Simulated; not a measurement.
# In32P32N: the cost of one run

Method: density functional theory, PAW datasets, plane waves.

### 1 Starting point

65 atoms (32 In, 32 P, 1 N); a = 11.756 Å, b = 11.756 Å, c = 11.756 Å, α = 90.00°, β = 90.00°, γ = 90.00°. All atoms were shaken off their sites by about 0.02 Å along each axis; atoms next to an added one may be pushed further to make room. Defect site 1: (0.375, 0.375, 0.375). Starting moments add up to 1 μB.

Steps to follow: (2) PBEsol relaxation at the single k point (¼, ¼, ¼), on 1 × NVIDIA H100 80GB HBM3 with 4 threads of AMD EPYC 7R13; (3) HSE06 single point at the single k point (¼, ¼, ¼), on 1 × NVIDIA H100 80GB HBM3 with 4 threads of AMD EPYC 7R13; (4) r²SCAN single point at the single k point (¼, ¼, ¼), on 1 × NVIDIA H100 80GB HBM3 with 4 threads of AMD EPYC 7R13.

### 2 Relaxing the atoms with PBEsol

Input file in.yaml:

```yaml
crystal:
  lattice:
    - [11.756020, 0.000000, 0.000000]
    - [0.000000, 11.756020, 0.000000]
    - [0.000000, 0.000000, 11.756020]
  atoms:
    - { symbol: In, position: [0.999538, 0.000669, 0.002170] }
    - { symbol: In, position: [0.996677, 0.999510, 0.499785] }
    - { symbol: In, position: [0.001369, 0.501408, 0.996233] }
    - { symbol: In, position: [0.000103, 0.500707, 0.499872] }
    - { symbol: In, position: [0.499733, 0.000965, 0.998276] }
    - { symbol: In, position: [0.502138, 0.999605, 0.502649] }
    - { symbol: In, position: [0.497932, 0.500920, 0.999740] }
    - { symbol: In, position: [0.496723, 0.501061, 0.500380], spin: 0.091 }
    - { symbol: In, position: [0.250620, 0.250147, 0.002354] }
    - { symbol: In, position: [0.249086, 0.249761, 0.499756], spin: 0.091 }
    - { symbol: In, position: [0.250042, 0.748349, 0.999976] }
    - { symbol: In, position: [0.249635, 0.749930, 0.499794] }
    - { symbol: In, position: [0.748905, 0.248240, 0.000785] }
    - { symbol: In, position: [0.750422, 0.248860, 0.500270] }
    - { symbol: In, position: [0.750728, 0.747821, 0.999541] }
    - { symbol: In, position: [0.749291, 0.750241, 0.499262] }
    - { symbol: In, position: [0.248362, 0.001188, 0.253726] }
    - { symbol: In, position: [0.252441, 0.998134, 0.750593] }
    - { symbol: In, position: [0.248992, 0.499915, 0.250822], spin: 0.091 }
    - { symbol: In, position: [0.251416, 0.501996, 0.750264] }
    - { symbol: In, position: [0.749592, 0.999886, 0.246683] }
    - { symbol: In, position: [0.748901, 0.998428, 0.749722] }
    - { symbol: In, position: [0.747110, 0.499043, 0.248569] }
    - { symbol: In, position: [0.750311, 0.499758, 0.749041] }
    - { symbol: In, position: [0.000568, 0.246145, 0.249382] }
    - { symbol: In, position: [0.000352, 0.251032, 0.749038] }
    - { symbol: In, position: [0.000567, 0.751169, 0.252432] }
    - { symbol: In, position: [0.998959, 0.751658, 0.751937] }
    - { symbol: In, position: [0.496889, 0.251170, 0.250983], spin: 0.091 }
    - { symbol: In, position: [0.500522, 0.253195, 0.747371] }
    - { symbol: In, position: [0.498918, 0.746731, 0.250135] }
    - { symbol: In, position: [0.497451, 0.747494, 0.748140] }
    - { symbol: P, position: [0.125995, 0.124643, 0.122121] }
    - { symbol: P, position: [0.125981, 0.126622, 0.625692] }
    - { symbol: P, position: [0.128026, 0.627189, 0.124423] }
    - { symbol: P, position: [0.124142, 0.624674, 0.625094] }
    - { symbol: P, position: [0.625269, 0.126570, 0.123355] }
    - { symbol: P, position: [0.623487, 0.126357, 0.626973] }
    - { symbol: P, position: [0.625224, 0.624901, 0.123403] }
    - { symbol: P, position: [0.625778, 0.622718, 0.623802] }
    - { symbol: P, position: [0.377145, 0.374861, 0.126715], spin: 0.091 }
    - { symbol: P, position: [0.373642, 0.374347, 0.626519], spin: 0.091 }
    - { symbol: P, position: [0.378358, 0.876263, 0.126516] }
    - { symbol: P, position: [0.372891, 0.877067, 0.625946] }
    - { symbol: P, position: [0.875276, 0.375766, 0.126597] }
    - { symbol: P, position: [0.872933, 0.372926, 0.624830] }
    - { symbol: P, position: [0.875985, 0.877364, 0.125345] }
    - { symbol: P, position: [0.876401, 0.873804, 0.624633] }
    - { symbol: P, position: [0.378047, 0.125584, 0.376433], spin: 0.091 }
    - { symbol: P, position: [0.375681, 0.124239, 0.875737] }
    - { symbol: P, position: [0.377103, 0.626216, 0.375605], spin: 0.091 }
    - { symbol: P, position: [0.373262, 0.622610, 0.876239] }
    - { symbol: P, position: [0.876933, 0.123724, 0.375597] }
    - { symbol: P, position: [0.873372, 0.122472, 0.876898] }
    - { symbol: P, position: [0.876924, 0.622430, 0.371118] }
    - { symbol: P, position: [0.872889, 0.622729, 0.878110] }
    - { symbol: P, position: [0.126239, 0.375960, 0.377541], spin: 0.091 }
    - { symbol: P, position: [0.123843, 0.374178, 0.877095] }
    - { symbol: P, position: [0.121957, 0.873316, 0.377078] }
    - { symbol: P, position: [0.125940, 0.875021, 0.874732] }
    - { symbol: P, position: [0.626115, 0.375495, 0.376036], spin: 0.091 }
    - { symbol: P, position: [0.625097, 0.377525, 0.872999] }
    - { symbol: P, position: [0.627730, 0.875747, 0.374022] }
    - { symbol: P, position: [0.625709, 0.873918, 0.877058] }
    - { symbol: N, position: [0.373683, 0.373814, 0.373989], spin: 0.091 }
  symmetry: { detect: false }
kpoints:
  mp_grid: { grid: [1, 1, 1], shift: [0.25, 0.25, 0.25] }
hamiltonian:
  xc: pbesol
magnetization:
  spin_polarized: true
scf:
  occupations: { method: fermi_dirac, width: 0.01 }
relax:
  f_tol: 0.03
  max_steps: 80
  escape_saddle: false
  adjacent_minimum: "off"
output:
  forces: true
  eigenvalues: true
  populations: true
```

Run with:

```
dft run in.yaml --threads 4 --pin off --max-ram 42750MiB --runs-dir r --events-out ev --progress --plain --backend cuda --devices 0, --max-vram 37GiB
```

Q: Estimate wall time and peak memory on 1 × NVIDIA H100 80GB HBM3 with 4 threads of AMD EPYC 7R13, shared host.

About 9.7 s, with a peak of 1.7 GiB on the host.
